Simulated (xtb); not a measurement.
# CH6BPS (SMILES CSBP), step by step

We compute a geometry optimisation (GFN2-xTB), then vibrational wavenumbers, then the harmonic vibrations (GFN2-xTB) of CH6BPS. 

The results are computed with xtb 6.7.1 later snapshot.

## 1. The structure to begin with

CH6BPS has 10 atoms, charge 0, and is taken as a singlet. As SMILES, `CSBP`. The coordinates come from a GFN2-xTB relaxation. This is one conformer, not always the lowest. The run starts from this shape.

Bond lengths: C1–S2 1.830 Å, S2–B3 1.760 Å, B3–P4 1.888 Å, C1–H5 1.085 Å, C1–H6 1.085 Å, C1–H7 1.085 Å, B3–H8 1.170 Å, P4–H9 1.382 Å, P4–H10 1.381 Å. Some angles: C1–S2–B3 103.4°, S2–B3–P4 120.3°, S2–C1–H5 107.0°, S2–C1–H6 109.5°, S2–C1–H7 109.2°, S2–B3–H8 119.4°, P4–B3–H8 120.0°, B3–P4–H9 97.9°, B3–P4–H10 99.6°, H5–C1–H6 110.3°.

## 2. A structure relaxation at GFN2-xTB (run 1)

start.xyz

```xyz
10

C     -0.54366     1.81366     0.74585
S      0.76676     0.54744     0.57293
B     -0.06424    -0.79500    -0.20521
P      0.82461    -2.43994    -0.46852
H     -0.11245     2.64235     1.29690
H     -1.38267     1.39499     1.29177
H     -0.85555     2.14273    -0.24023
H     -1.20362    -0.69880    -0.45523
H      0.47663    -2.63440    -1.79127
H      2.09419    -1.97304    -0.74699
```

Launch:

```
$ xtb start.xyz --gfn 2 -o vtight --parallel 1 > out.txt 2> xtb.err
```

The program printed:

```text
* xtb version 6.7.1
[...]
          :  # basis functions                  34          :
[...]
          :  # electrons                        24          :
[...]
          :  Hamiltonian                  GFN2-xTB          :
[...]
          :  net charge                          0          :
          :  unpaired electrons                  0          :
[...]
   *** convergence criteria satisfied after 13 iterations ***
[...]
   *** GEOMETRY OPTIMIZATION CONVERGED AFTER 12 ITERATIONS ***
[...]
   *** convergence criteria satisfied after 3 iterations ***
[...]
         ::                     SUMMARY                     ::
         :::::::::::::::::::::::::::::::::::::::::::::::::::::
         :: total energy             -12.195132831240 Eh    ::
         :: gradient norm              0.000030585640 Eh/a0 ::
         :: HOMO-LUMO gap              3.417252352773 eV    ::
         ::.................................................::
         :: SCC energy               -12.307930296188 Eh    ::
         :: -> isotropic ES            0.025746925531 Eh    ::
         :: -> anisotropic ES          0.000958212842 Eh    ::
         :: -> anisotropic XC          0.006224586306 Eh    ::
         :: -> dispersion             -0.005814422806 Eh    ::
         :: repulsion energy           0.112797464948 Eh    ::
         :: add. restraining           0.000000000000 Eh    ::
         :: total charge               0.000000000000 e     ::
         :::::::::::::::::::::::::::::::::::::::::::::::::::::
[...]
          | TOTAL ENERGY              -12.195132831240 Eh   |
          | GRADIENT NORM               0.000030585640 Eh/α |
          | HOMO-LUMO GAP               3.417252352773 eV   |
           -------------------------------------------------
[...]
```

Standard error:

```text
normal termination of xtb
```

It also wrote xtbopt.xyz:

```text
10
 energy: -12.195132831240 gnorm: 0.000030585640 xtb: 6.7.1
C           -0.54669630593256        1.80796455321224        0.75812637165577
S            0.75924764276347        0.53616354548657        0.59377643979033
B           -0.06465038410903       -0.78516310368829       -0.22739346051262
P            0.80328007223657       -2.44236803690852       -0.47717012132391
H           -0.08963651694937        2.67318884858441        1.22605274122587
H           -1.34569479902178        1.42277588659261        1.38272526453113
H           -0.92260224427175        2.06830438410715       -0.22549343247184
H           -1.19209375201634       -0.66592763022155       -0.51762072877934
H            0.50616029266419       -2.61569344656656       -1.81523168006162
H            2.09268599463661       -1.99925500059806       -0.69777139405377
```

Run time: 0.11 s. Hardware: 1 thread of Arm Neoverse N1, shared host.

Steps, from the record of the run:

```csv
step,energy from the first frame kept (eV)
0,0.0000
1,-0.0001
2,-0.0001
3,-0.0002
4,-0.0003
5,-0.0004
6,-0.0005
7,-0.0006
8,-0.0006
9,-0.0006
10,-0.0006
11,-0.0006
```

After the run. Bond lengths: C1–S2 1.830 Å, S2–B3 1.760 Å, B3–P4 1.887 Å, C1–H5 1.085 Å, C1–H6 1.085 Å, C1–H7 1.085 Å, B3–H8 1.170 Å, P4–H9 1.382 Å, P4–H10 1.381 Å. Some angles: C1–S2–B3 103.3°, S2–B3–P4 120.4°, S2–C1–H5 107.0°, S2–C1–H6 109.3°, S2–C1–H7 109.4°, S2–B3–H8 119.3°, P4–B3–H8 120.0°, B3–P4–H9 98.0°, B3–P4–H10 99.7°, H5–C1–H6 110.2°.

## 3. Vibrational wavenumbers at GFN2-xTB (run 2)

mol.xyz

```xyz
10

C     -0.546696     1.807965     0.758126
S      0.759248     0.536164     0.593776
B     -0.064650    -0.785163    -0.227393
P      0.803280    -2.442368    -0.477170
H     -0.089637     2.673189     1.226053
H     -1.345695     1.422776     1.382725
H     -0.922602     2.068304    -0.225493
H     -1.192094    -0.665928    -0.517621
H      0.506160    -2.615693    -1.815232
H      2.092686    -1.999255    -0.697771
```

Launch:

```
$ xtb --hess --gfn 2 --parallel 1 -- mol.xyz | tee xtb.out
```

The program printed:

```text
* xtb version 6.7.1
[...]
          :  # basis functions                  34          :
[...]
          :  # electrons                        24          :
[...]
          :  Hamiltonian                  GFN2-xTB          :
[...]
          :  net charge                          0          :
          :  unpaired electrons                  0          :
[...]
   *** convergence criteria satisfied after 13 iterations ***
[...]
         ::                     SUMMARY                     ::
         :::::::::::::::::::::::::::::::::::::::::::::::::::::
         :: total energy             -12.195132831074 Eh    ::
         :: gradient norm              0.000031195962 Eh/a0 ::
         :: HOMO-LUMO gap              3.417287304476 eV    ::
         ::.................................................::
         :: SCC energy               -12.307930297804 Eh    ::
         :: -> isotropic ES            0.025748786629 Eh    ::
         :: -> anisotropic ES          0.000958315813 Eh    ::
         :: -> anisotropic XC          0.006224547216 Eh    ::
         :: -> dispersion             -0.005814438345 Eh    ::
         :: repulsion energy           0.112797466731 Eh    ::
         :: add. restraining           0.000000000000 Eh    ::
         :: total charge              -0.000000000000 e     ::
         :::::::::::::::::::::::::::::::::::::::::::::::::::::
[...]
        12        2.0000           -0.3822487             -10.4015 (HOMO)
        13                         -0.2566667              -6.9843 (LUMO)
[...]
          | TOTAL ENERGY              -12.195132831230 Eh   |
          | TOTAL ENTHALPY            -12.119364995794 Eh   |
          | TOTAL FREE ENERGY         -12.158126102780 Eh   |
          | GRADIENT NORM               0.000031063756 Eh/α |
[...]
```

Standard error:

```text
normal termination of xtb
```

It also wrote vibspectrum:

```text
$vibrational spectrum
#  mode     symmetry     wave number   IR intensity    selection rules
#                         cm**(-1)      (km*mol⁻¹)        IR
     1                      -0.00         0.00000          -
     2                      -0.00         0.00000          -
     3                      -0.00         0.00000          -
     4                      -0.00         0.00000          -
     5                       0.00         0.00000          -
     6                       0.00         0.00000          -
     7        a             73.44         0.52418         YES
     8        a            119.57         2.43219         YES
     9        a            152.01         4.75180         YES
    10        a            187.08        12.46176         YES
    11        a            253.98         0.62613         YES
    12        a            571.85        30.03040         YES
    13        a            616.30         8.85880         YES
    14        a            712.15        61.44583         YES
    15        a            717.95        11.48257         YES
    16        a            786.75        11.33207         YES
    17        a            844.21        15.52910         YES
    18        a            937.37         0.29709         YES
    19        a            962.48         5.62132         YES
    20        a           1022.68       172.23667         YES
    21        a           1123.70        19.48824         YES
    22        a           1314.17         2.14102         YES
    23        a           1445.08         4.71155         YES
    24        a           1452.56         7.77107         YES
    25        a           2322.56        87.71086         YES
    26        a           2410.35       119.83718         YES
    27        a           2638.12        72.38108         YES
    28        a           3043.38         2.85212         YES
    29        a           3052.51         6.09796         YES
    30        a           3064.54         2.07026         YES
$end
```

Wall time 0.37 s (1 thread of Arm Neoverse N1, shared host).

## 4. Vibrational wavenumbers at GFN2-xTB (intensities PTB) (run 3)

struc.xyz

```xyz
10

C     -0.54669600     1.80796500     0.75812600
S      0.75924800     0.53616400     0.59377600
B     -0.06465000    -0.78516300    -0.22739300
P      0.80328000    -2.44236800    -0.47717000
H     -0.08963700     2.67318900     1.22605300
H     -1.34569500     1.42277600     1.38272500
H     -0.92260200     2.06830400    -0.22549300
H     -1.19209400    -0.66592800    -0.51762100
H      0.50616000    -2.61569300    -1.81523200
H      2.09268600    -1.99925500    -0.69777100
```

Launch:

```
$ xtb struc.xyz --raman --hess --ptb -P 1 | tee struc.out
```

The program printed:

```text
* xtb version 6.7.1
[...]
          :  # basis functions                  34          :
[...]
          :  # electrons                        24          :
[...]
          :  Hamiltonian                  GFN2-xTB          :
[...]
          :  net charge                          0          :
          :  unpaired electrons                  0          :
[...]
   *** convergence criteria satisfied after 13 iterations ***
[...]
         ::                     SUMMARY                     ::
         :::::::::::::::::::::::::::::::::::::::::::::::::::::
         :: total energy             -12.195132831074 Eh    ::
         :: gradient norm              0.000031195962 Eh/a0 ::
         :: HOMO-LUMO gap              3.417287304476 eV    ::
         ::.................................................::
         :: SCC energy               -12.307930297804 Eh    ::
         :: -> isotropic ES            0.025748786629 Eh    ::
         :: -> anisotropic ES          0.000958315813 Eh    ::
         :: -> anisotropic XC          0.006224547216 Eh    ::
         :: -> dispersion             -0.005814438345 Eh    ::
         :: repulsion energy           0.112797466731 Eh    ::
         :: add. restraining           0.000000000000 Eh    ::
         :: total charge              -0.000000000000 e     ::
         :::::::::::::::::::::::::::::::::::::::::::::::::::::
[...]
        12        2.0000           -0.3822487             -10.4015 (HOMO)
        13                         -0.2566667              -6.9843 (LUMO)
[...]
          | TOTAL ENERGY              -12.195132831230 Eh   |
          | TOTAL ENTHALPY            -12.119364995794 Eh   |
          | TOTAL FREE ENERGY         -12.158126102780 Eh   |
          | GRADIENT NORM               0.000031063756 Eh/α |
[...]
```

Standard error:

```text
normal termination of xtb
```

It took 2.9 s on 1 thread of Arm Neoverse N1, shared host.

## 5. What came out

| quantity | value |
| --- | --- |
| run 1, GFN2-xTB: total energy at the end | -12.19513 Eh |
| run 1, GFN2-xTB: dipole moment | 2.68 D |
| run 1, GFN2-xTB: HOMO energy | -10.40 eV |
| run 1, GFN2-xTB: LUMO energy | -6.98 eV |
| run 1, GFN2-xTB: HOMO–LUMO gap | 3.42 eV |
| run 1, GFN2-xTB: dispersion energy | -15.27 kJ/mol |
| run 1, GFN2-xTB: mean polarisability (D4 model) | 72.9 bohr³ |
| run 2, GFN2-xTB: lowest harmonic wavenumber | 73 cm⁻¹ |
| run 2, GFN2-xTB: highest harmonic wavenumber | 3065 cm⁻¹ |
| run 2, GFN2-xTB: zero-point energy | 178.4 kJ/mol |

**Reading.** The optimisation (run 1, GFN2-xTB) took 12 steps and changed the energy by -0.001 eV. Mulliken charges (run 1, GFN2-xTB) run from -0.22 on P4 to +0.28 on B3. All 24 modes (run 2, GFN2-xTB) are real, so the shape is a minimum at this level. All 24 modes (run 3, GFN2-xTB) are real, so the shape is a minimum at this level.
